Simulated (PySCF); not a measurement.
# C₆H₉NO: runs on many settings

Which settings matter for C₆H₉NO (`CC(C)C(=O)CC#N`), and how do bad ones show?

Programs: PySCF 2.14.0, with density-fitted response routines of our own. Each step states its level of theory. These are calculated values for one molecule, in the gas phase or a continuum, unless marked as measured. Atoms count from 0, in the outputs and in this text.

### Step 1. The molecule as given

17 atoms, charge 0, multiplicity 1; geometry from: GFN2-xTB.

Bonds of the start (Å): C0–C1 1.53, C1–C2 1.53, C1–C3 1.52, C3–O4 1.20, C3–C5 1.53, C5–C6 1.44, C6–N7 1.14, C0–H8 1.09, C0–H9 1.09, C0–H10 1.09, C1–H11 1.09, C2–H12 1.09, C2–H13 1.09, C2–H14 1.09, C5–H15 1.09, C5–H16 1.09.

### Step 2. NMR shieldings: LC-wPBE/6-31G* in dichloromethane

What the job is given:

```
{"job": {"kind": "nmr", "xc": "LC-wPBE", "basis": "6-31G*", "solvent": "dichloromethane", "pop": false, "scf": {"guess": "atom"}}, "charge": 0, "multiplicity": 1}
C     -1.648495    -0.463480     0.392215
C     -0.422062     0.018959    -0.394360
C     -0.805235     1.139629    -1.357413
C      0.599691     0.516541     0.608337
O      0.655097     1.644225     1.012697
C      1.568827    -0.557717     1.115956
C      2.379745    -1.036006     0.028709
N      3.012963    -1.408051    -0.846919
H     -1.396509    -1.290859     1.052680
H     -2.051733     0.350574     0.990591
H     -2.417953    -0.799579    -0.298374
H     -0.000684    -0.823654    -0.952254
H     -1.594448     0.809800    -2.028046
H      0.055761     1.438689    -1.950737
H     -1.154496     2.004467    -0.799132
H      1.001140    -1.397741     1.524426
H      2.211394    -0.133768     1.891714
```

Method: GIAO LC-wPBE/6-31G* NMR shielding, non-relativistic, IEF-PCM dichloromethane.

Launch:

```
$ OMP_NUM_THREADS=1 python probes_run.py task.json out
```

This one command runs all jobs of the session in turn.

Standard output:

```text
final grid: 137800 points
cycle   1  E = -363.5228720650  dE =  2.724e+00  |g| = 1.066e+00  |ddm| = 3.999e+00
cycle   2  E = -363.4591724561  dE =  6.370e-02  |g| = 1.290e+00  |ddm| = 1.835e+00
cycle   3  E = -363.7721028448  dE = -3.129e-01  |g| = 1.277e-01  |ddm| = 1.006e+00
cycle   4  E = -363.7763067322  dE = -4.204e-03  |g| = 4.202e-02  |ddm| = 1.370e-01
cycle   5  E = -363.7768095221  dE = -5.028e-04  |g| = 9.953e-03  |ddm| = 5.971e-02
cycle   6  E = -363.7768475462  dE = -3.802e-05  |g| = 3.351e-03  |ddm| = 1.723e-02
cycle   7  E = -363.7768522702  dE = -4.724e-06  |g| = 1.587e-03  |ddm| = 8.240e-03
cycle   8  E = -363.7768530469  dE = -7.767e-07  |g| = 6.538e-04  |ddm| = 2.248e-03
cycle   9  E = -363.7768531851  dE = -1.381e-07  |g| = 1.439e-04  |ddm| = 1.001e-03
cycle  10  E = -363.7768532035  dE = -1.848e-08  |g| = 6.640e-05  |ddm| = 3.692e-04
cycle  11  E = -363.7768532088  dE = -5.290e-09  |g| = 2.713e-05  |ddm| = 1.970e-04
cycle  12  E = -363.7768532103  dE = -1.488e-09  |g| = 1.141e-05  |ddm| = 1.268e-04
cycle  13  E = -363.7768532105  dE = -1.960e-10  |g| = 4.183e-06  |ddm| = 5.021e-05
converged SCF energy = -363.7768532105

GIAO shielding tensors (ppm)
atom      isotropic    diamagn.    paramagn.     s11        s22        s33       span
  0 C      181.467     248.808     -67.341    170.880    173.562    199.959     29.080
  1 C      162.224     248.737     -86.513    145.617    157.463    183.591     37.974
  2 C      183.443     248.954     -65.511    172.529    178.627    199.174     26.645
  3 C       -2.156     248.670    -250.825    -91.942    -27.962    113.437    205.379
  4 O     -238.349     399.241    -637.590   -772.750   -320.606    378.310   1151.059
  5 C      170.581     252.797     -82.216    150.602    166.369    194.773     44.171
  6 C       87.425     258.741    -171.316    -16.674    -10.896    289.844    306.518
  7 N       21.726     344.843    -323.117   -124.677   -115.882    305.738    430.416
  8 H       31.034      30.859       0.175     26.040     30.125     36.936     10.896
  9 H       31.517      31.022       0.496     27.639     29.878     37.035      9.396
 10 H       31.102      30.754       0.348     27.087     28.922     37.296     10.209
 11 H       29.006      34.413      -5.408     25.219     27.701     34.096      8.877
 12 H       31.488      31.018       0.470     27.180     29.624     37.658     10.477
 13 H       31.321      31.338      -0.017     26.629     29.382     37.951     11.322
 14 H       30.955      31.460      -0.506     27.236     29.234     36.394      9.158
 15 H       28.674      28.893      -0.218     25.744     28.548     31.731      5.986
 16 H       29.474      26.913       2.561     25.442     28.446     34.534      9.092
```

Run time: 18 s. Hardware: 1 thread of Arm Neoverse V2, shared host; peak memory 0.75 GiB.

No reference compound was run at this level, so shieldings alone are listed. Atoms listed in one row are averaged.

```tsv
atoms	environment	σ (ppm)
C3	ketone carbonyl carbon	-2.2
C6	nitrile carbon	87.4
C1	sp3 CH α to a carbonyl	162.2
C5	sp3 CH2 α to a carbonyl	170.6
C0, C2	methyl carbon	182.5
H11	hydrogen on an sp3 CH α to a carbonyl	29.01
H15, H16	hydrogen on an sp3 CH2 α to a carbonyl	29.07
H8, H9, H10, H12, H13, H14	hydrogen on a methyl carbon	31.24
O4	ketone oxygen	-238.3
N7	nitrile nitrogen	21.7
```

### Step 3. Ultraviolet spectrum: B97-2/IGLO-II

Same as in step 2 but for these lines:

```diff
@@ -1,2 +1,2 @@
-{"job": {"kind": "nmr", "xc": "LC-wPBE", "basis": "6-31G*", "solvent": "dichloromethane", "pop": false, "scf": {"guess": "atom"}}, "charge": 0, "multiplicity": 1}
+{"job": {"kind": "uv", "xc": "B97-2", "basis": "IGLO-II", "nstates": 1, "ntriplets": 5, "tda": false}, "charge": 0, "multiplicity": 1}
 C     -1.648495    -0.463480     0.392215
```

Level: TDDFT B97-2/IGLO-II, vertical, gas phase, core orbitals frozen in the response.

Standard output:

```text
coarse grid: 14248 points
cycle   1  E = -363.8031884941  dE =  1.052e+00  |g| = 9.437e-01  |ddm| = 3.174e+00
cycle   2  E = -363.0727444124  dE =  7.304e-01  |g| = 2.135e+00  |ddm| = 2.530e+00
cycle   3  E = -363.9784415838  dE = -9.057e-01  |g| = 1.969e-01  |ddm| = 1.958e+00
cycle   4  E = -363.9860951111  dE = -7.654e-03  |g| = 9.340e-02  |ddm| = 1.758e-01
cycle   5  E = -363.9876307084  dE = -1.536e-03  |g| = 4.752e-02  |ddm| = 7.189e-02
cycle   6  E = -363.9880717173  dE = -4.410e-04  |g| = 8.881e-03  |ddm| = 3.104e-02
cycle   7  E = -363.9880873825  dE = -1.567e-05  |g| = 2.837e-03  |ddm| = 7.277e-03
cycle   8  E = -363.9880890516  dE = -1.669e-06  |g| = 5.027e-04  |ddm| = 2.635e-03
final grid: 137800 points
cycle   9  E = -363.9764428156  dE = -1.319e-04  |g| = 4.732e-03  |ddm| = 3.120e-02
cycle  10  E = -363.9764363488  dE =  6.467e-06  |g| = 7.292e-03  |ddm| = 7.374e-03
cycle  11  E = -363.9764453763  dE = -9.027e-06  |g| = 1.998e-03  |ddm| = 5.752e-03
cycle  12  E = -363.9764461225  dE = -7.462e-07  |g| = 6.033e-04  |ddm| = 1.417e-03
cycle  13  E = -363.9764461832  dE = -6.072e-08  |g| = 3.056e-04  |ddm| = 5.238e-04
cycle  14  E = -363.9764462016  dE = -1.843e-08  |g| = 4.852e-05  |ddm| = 2.019e-04
cycle  15  E = -363.9764462021  dE = -5.147e-10  |g| = 8.549e-06  |ddm| = 3.853e-05
converged SCF energy = -363.9764462021

Static polarisability (au): isotropic 70.980, principal 64.115 68.388 80.438

Singlet excitations
state   eV       nm        f      main configurations
  1   4.4663    277.6   0.00105   H->L 0.97

Triplet excitations (Tamm-Dancoff, eV): 3.9340 6.1290 6.3993 6.7858 6.9896
```

Run time: 30 s. Hardware: 1 thread of Arm Neoverse V2, shared host; peak memory 0.94 GiB.

Frontier orbitals and where they lie:

```tsv
orbital	eV	atoms
HOMO−3	-9.87	C1 22 %, C2 20 %, H11 14 %
HOMO−2	-9.70	N7 25 %, C6 19 %, C0 12 %
HOMO−1	-9.43	N7 45 %, C6 29 %, C5 5 %
HOMO	-7.54	O4 57 %, C1 12 %, C5 12 %
LUMO	-1.21	C3 46 %, O4 30 %, C6 5 %
LUMO+1	0.56	H15 24 %, C6 21 %, N7 20 %
LUMO+2	0.70	N7 31 %, C6 30 %, H16 15 %
```

Leading natural transition orbitals of singlet state 1: the hole lies on O4 63 %; C1, C5 about 9 % each; C3 7 %; the particle on C3 47 %; O4 31 %.

Ground-state properties from the same run:

```tsv
property	computed
dipole moment (D)	3.45
polarisability (Å³)	10.52
HOMO–LUMO gap (eV)	6.33
−ε(HOMO) (eV)	7.54
```

Orbitals, density, ELF and potential are computed afterwards from the orbital file.

Frontier orbitals at B97-2/IGLO-II, with the share of their density that lies nearest to each atom:

```tsv
orbital	energy (eV)	lies on
HOMO	-7.54	O4 56 %; C1, C5 about 10 % each; C3 8 %
LUMO	-1.21	C3 43 %; O4 29 %
```

ELF in a plane through or near 5 of the atoms.

Ten even steps from ' ' (0.00) to '@' (1.00):
```
                                                        
                                                        
                                                        
                            ..##%%##++                  
                          ..%%@@@@@@%%::                
          ........        ..##@@@@@@%%--                
        ..--==++==::        ..##@@##**++==--..          
        ::==++**++--..      ..==++++--####++--          
        ::==++****==::..--++==##%%--::##**==::          
          ::==%%%%****==**%%**::##++--::::..            
          ..::**....++++++##**--**--                    
            ::++##%%##--..::==####++==::                
            ::##@@@@@@--    --++..++##++..              
            ::##@@@@@@::  ==####==####++..              
              ++%%%%==  ..%%@@%%++====::                
                ....    ..%%@@##--....                  
                          ::--::                        
                                                        
                                                        
                                                        
```
The map spans 10.8 Å across and 9.5 Å up, centred on the molecule. Atoms in the plane (x, y in Å): C1 (0.5, 0.1), C2 (1.6, 1.2), C5 (-2.0, -0.3), H13 (1.1, 2.1), H15 (-1.9, -1.3).

log10 of the density (e/Å³) in the same plane.

Ten even steps from '0' (-4.0) to '9' (1.5):
```
0000000000000000000000000000
0000000000000000000000000000
0000000000000112222110000000
0000011111001223443321000000
0001223332212345655432110000
0012334443322346776543210000
0113345554433456777654321000
0123455665544556799765431000
0123456676656667787765421000
0113456777767778766554321000
0012356778766777765443210000
0012345677765667776543210000
0001244677655567777643210000
0001234566654567777643210000
0000122344434566665532200000
0000011233223455544332100000
0000000011112333332210000000
0000000000001122211100000000
0000000000000000000000000000
0000000000000000000000000000
```
The map spans 10.8 Å across and 9.5 Å up, centred on the molecule. Atoms in the plane (x, y in Å): C1 (0.5, 0.1), C2 (1.6, 1.2), C5 (-2.0, -0.3), H13 (1.1, 2.1), H15 (-1.9, -1.3).

On the surface of density 0.002 e/bohr³ the electrostatic potential runs from -1.65 V near N7 to 1.74 V near H15.

### Step 4. NMR shieldings: wB97X-D/6-31G-J in acetone

Same as in step 3 but for these lines:

```diff
@@ -1,2 +1,2 @@
-{"job": {"kind": "uv", "xc": "B97-2", "basis": "IGLO-II", "nstates": 1, "ntriplets": 5, "tda": false}, "charge": 0, "multiplicity": 1}
+{"job": {"kind": "nmr", "xc": "wB97X-D", "basis": "6-31G-J", "solvent": "acetone", "pop": true, "scf": {"conv": 1e-11}}, "charge": 0, "multiplicity": 1}
 C     -1.648495    -0.463480     0.392215
```

Level: GIAO wB97X-D/6-31G-J NMR shielding, non-relativistic, IEF-PCM acetone.

Standard output:

```text
final grid: 137800 points
cycle   1  E = -363.6515547158  dE =  1.419e+00  |g| = 9.499e-01  |ddm| = 3.913e+00
cycle   2  E = -363.3947316162  dE =  2.568e-01  |g| = 1.566e+00  |ddm| = 2.517e+00
cycle   3  E = -363.8529824318  dE = -4.583e-01  |g| = 5.814e-02  |ddm| = 1.526e+00
cycle   4  E = -363.8537023726  dE = -7.199e-04  |g| = 3.785e-02  |ddm| = 9.991e-02
cycle   5  E = -363.8540347330  dE = -3.324e-04  |g| = 8.963e-03  |ddm| = 4.394e-02
cycle   6  E = -363.8540497480  dE = -1.501e-05  |g| = 5.853e-03  |ddm| = 1.819e-02
cycle   7  E = -363.8540578751  dE = -8.127e-06  |g| = 1.076e-03  |ddm| = 7.475e-03
cycle   8  E = -363.8540582694  dE = -3.942e-07  |g| = 2.767e-04  |ddm| = 2.786e-03
cycle   9  E = -363.8540583067  dE = -3.737e-08  |g| = 6.930e-05  |ddm| = 8.681e-04
cycle  10  E = -363.8540583090  dE = -2.251e-09  |g| = 2.602e-05  |ddm| = 1.580e-04
cycle  11  E = -363.8540583095  dE = -5.065e-10  |g| = 7.763e-06  |ddm| = 7.671e-05
cycle  12  E = -363.8540583096  dE = -8.663e-11  |g| = 4.273e-06  |ddm| = 3.338e-05
cycle  13  E = -363.8540583096  dE = -1.944e-11  |g| = 1.328e-06  |ddm| = 1.685e-05
cycle  14  E = -363.8540583096  dE = -3.979e-12  |g| = 6.320e-07  |ddm| = 7.339e-06
converged SCF energy = -363.8540583096

GIAO shielding tensors (ppm)
atom      isotropic    diamagn.    paramagn.     s11        s22        s33       span
  0 C      171.490     246.825     -75.335    158.484    162.449    193.537     35.053
  1 C      150.038     246.473     -96.435    127.776    146.624    175.714     47.938
  2 C      174.888     246.872     -71.984    162.579    169.191    192.895     30.316
  3 C      -29.162     248.570    -277.732   -132.573    -57.628    102.714    235.287
  4 O     -328.522     397.747    -726.268   -943.811   -416.612    374.858   1318.669
  5 C      160.564     249.392     -88.828    138.166    156.015    187.511     49.345
  6 C       68.619     265.296    -196.677    -45.836    -39.483    291.175    337.011
  7 N       -5.449     338.534    -343.983   -163.451   -154.118    301.223    464.674
  8 H       31.478      30.227       1.252     26.473     30.622     37.340     10.867
  9 H       31.997      30.774       1.223     28.106     30.232     37.654      9.548
 10 H       31.556      30.818       0.738     27.522     29.301     37.846     10.324
 11 H       29.501      33.434      -3.933     25.990     28.214     34.300      8.310
 12 H       31.984      31.092       0.892     27.745     30.013     38.195     10.450
 13 H       31.881      30.928       0.953     27.030     29.962     38.651     11.621
 14 H       31.452      31.275       0.177     27.692     29.803     36.862      9.170
 15 H       28.782      28.362       0.419     25.319     28.496     32.530      7.211
 16 H       29.705      28.929       0.776     25.210     28.600     35.305     10.095
```

It took 21 s on 1 thread of Arm Neoverse V2, shared host; peak memory 0.99 GiB.

This run: σ C3 -29.2, C6 68.6, C1 150.0, C5 160.6, H15 29.24, H11 29.50 ppm (means over like atoms).

### Step 5. Ultraviolet spectrum: PBE/pcX-1

What the job is given:

```
{"job": {"kind": "uv", "xc": "PBE", "basis": "pcX-1", "nstates": 1, "ntriplets": 5, "tda": true, "scf": {"max_cycle": 55}}, "charge": 0, "multiplicity": 1}
C     -3.115656    -0.875977     0.741286
C     -0.797697     0.035833    -0.745340
C     -1.521894     2.153899    -2.565511
C      1.133416     0.976262     1.149757
O      1.238133     3.107585     1.913997
C      2.965083    -1.054085     2.109157
C      4.497718    -1.958051     0.054260
N      5.694500    -2.661216    -1.600677
H     -2.639402    -2.439724     1.989565
H     -3.877775     0.662585     1.872217
H     -4.569931    -1.511204    -0.563927
H     -0.001293    -1.556706    -1.799760
H     -3.013507     1.530522    -3.833007
H      0.105388     2.719122    -3.686893
H     -2.181997     3.788443    -1.510359
H      1.892155    -2.641730     2.881165
H      4.179535    -0.252822     3.575339
```

Method: PBE/pcX-1.

Standard output:

```text
KeyError: 'Element h (Z=1) not found in basis pcX-1 version 1'
```

It took 0.02 s on 1 thread of Arm Neoverse V2, shared host.

Diagnosis: The basis pcX-1 has no functions for an element of the molecule, so the input was refused before any integral. Besides, the coordinates were scaled in this input. Cure: choose a basis that covers all elements, and undo the other change.

[end of part 1 of 2]
